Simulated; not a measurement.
# C12H20O4Sn: the cost of one run

Computed with an electronic-structure code (DFT PBE+D3(BJ), Gaussian basis def2-SVP, and further levels as typed in the inputs, unless a step's input says otherwise).

### Step 1. The starting structure

Bond lengths (14 of 38 bonds, heavy atoms first): Sn1–O2 2.179 Å, Sn1–O3 2.179 Å, O2–C4 1.294 Å, O3–C5 1.294 Å, C4–C6 1.391 Å, C5–C6 1.391 Å, C4–C8 1.510 Å, C5–C12 1.510 Å, Sn1–C16 2.115 Å, Sn1–O20 2.179 Å, Sn1–O21 2.179 Å, O20–C22 1.294 Å, O21–C23 1.294 Å, C22–C24 1.391 Å. Angles (14 of 73 angles, heavy atoms first): Sn1–O2–C4 125.7°, O2–Sn1–O3 86.3°, O2–Sn1–C16 90.0°, O2–Sn1–O20 180.0°, O2–Sn1–O21 93.7°, O2–Sn1–C34 90.0°, O3–Sn1–C16 90.0°, O3–Sn1–O20 93.7°, O3–Sn1–O21 180.0°, O3–Sn1–C34 90.0°, C16–Sn1–O20 90.0°, C16–Sn1–O21 90.0°, C16–Sn1–C34 180.0°, O20–Sn1–O21 86.3°.

As a file:

```xyz
37

Sn    0.0000    0.0000    0.0000
O     1.5900    1.4900    0.0000
O     1.5900   -1.4900    0.0000
C     2.8600    1.2400    0.0000
C     2.8600   -1.2400    0.0000
C     3.4900    0.0000    0.0000
H     4.5700    0.0000    0.0000
C     3.6603    2.5205    0.0000
H     3.8541    2.8306   -1.0326
H     3.0958    3.3046    0.5163
H     4.6125    2.3567    0.5163
C     3.6603   -2.5205    0.0000
H     3.8541   -2.8306   -1.0326
H     4.6125   -2.3567    0.5163
H     3.0958   -3.3046    0.5163
C     0.0000    0.0000    2.1150
H     0.0000    1.0326    2.4807
H    -0.8942   -0.5163    2.4807
H     0.8942   -0.5163    2.4807
O    -1.5900   -1.4900    0.0000
O    -1.5900    1.4900    0.0000
C    -2.8600   -1.2400    0.0000
C    -2.8600    1.2400    0.0000
C    -3.4900    0.0000    0.0000
H    -4.5700    0.0000    0.0000
C    -3.6603   -2.5205    0.0000
H    -3.8541   -2.8306    1.0326
H    -3.0958   -3.3046   -0.5163
H    -4.6125   -2.3567   -0.5163
C    -3.6603    2.5205    0.0000
H    -3.8541    2.8306    1.0326
H    -4.6125    2.3567   -0.5163
H    -3.0958    3.3046   -0.5163
C     0.0000    0.0000   -2.1150
H     0.0000   -1.0326   -2.4807
H     0.8942    0.5163   -2.4807
H    -0.8942    0.5163   -2.4807
```

### Step 2. Relaxing the atoms: C12H20O4Sn

Contents of input.yaml:

```yaml
relax:
  f_tol: 0.003
  max_steps: 200
crystal:
  periodic: [false, false, false]
  atoms:
    - { symbol: Sn, position_ang: [0.0, 0.0, 0.0] }
    - { symbol: O, position_ang: [1.59, 1.49, 0.0] }
    - { symbol: O, position_ang: [1.59, -1.49, 0.0] }
    - { symbol: C, position_ang: [2.86, 1.24, 0.0] }
    - { symbol: C, position_ang: [2.86, -1.24, 0.0] }
    - { symbol: C, position_ang: [3.49, 0.0, 0.0] }
    - { symbol: H, position_ang: [4.57, 0.0, 0.0] }
    - { symbol: C, position_ang: [3.6603, 2.52048, 0.0] }
    - { symbol: H, position_ang: [3.854137, 2.830618, -1.032585] }
    - { symbol: H, position_ang: [3.095818, 3.304567, 0.516292] }
    - { symbol: H, position_ang: [4.612455, 2.35667, 0.516293] }
    - { symbol: C, position_ang: [3.6603, -2.52048, 0.0] }
    - { symbol: H, position_ang: [3.854137, -2.830618, -1.032585] }
    - { symbol: H, position_ang: [4.612455, -2.35667, 0.516292] }
    - { symbol: H, position_ang: [3.095818, -3.304567, 0.516293] }
    - { symbol: C, position_ang: [0.0, 0.0, 2.115] }
    - { symbol: H, position_ang: [0.0, 1.032585, 2.48073] }
    - { symbol: H, position_ang: [-0.894245, -0.516292, 2.48073] }
    - { symbol: H, position_ang: [0.894245, -0.516293, 2.48073] }
    - { symbol: O, position_ang: [-1.59, -1.49, 0.0] }
    - { symbol: O, position_ang: [-1.59, 1.49, 0.0] }
    - { symbol: C, position_ang: [-2.86, -1.24, 0.0] }
    - { symbol: C, position_ang: [-2.86, 1.24, 0.0] }
    - { symbol: C, position_ang: [-3.49, 0.0, 0.0] }
    - { symbol: H, position_ang: [-4.57, 0.0, 0.0] }
    - { symbol: C, position_ang: [-3.6603, -2.52048, 0.0] }
    - { symbol: H, position_ang: [-3.854137, -2.830618, 1.032585] }
    - { symbol: H, position_ang: [-3.095818, -3.304567, -0.516292] }
    - { symbol: H, position_ang: [-4.612455, -2.35667, -0.516293] }
    - { symbol: C, position_ang: [-3.6603, 2.52048, 0.0] }
    - { symbol: H, position_ang: [-3.854137, 2.830618, 1.032585] }
    - { symbol: H, position_ang: [-4.612455, 2.35667, -0.516292] }
    - { symbol: H, position_ang: [-3.095818, 3.304567, -0.516293] }
    - { symbol: C, position_ang: [0.0, 0.0, -2.115] }
    - { symbol: H, position_ang: [0.0, -1.032585, -2.48073] }
    - { symbol: H, position_ang: [0.894245, 0.516292, -2.48073] }
    - { symbol: H, position_ang: [-0.894245, 0.516293, -2.48073] }
basis:
  gaussian: { orbitals: def2-SVP }
hamiltonian:
  xc: pbe
  dispersion: d3bj
```

The run is started by

```bash
$ dft run input.yaml --threads 8 --pin off --max-ram 20480MiB --backend cpu --events-out ev --progress --plain --runs-dir out
```

**Question.** How long does this run take on 8 threads of Intel Xeon Platinum 8488C (Sapphire Rapids), shared host, and how much memory does it need?

About 3 min, with a peak of 1 GiB.
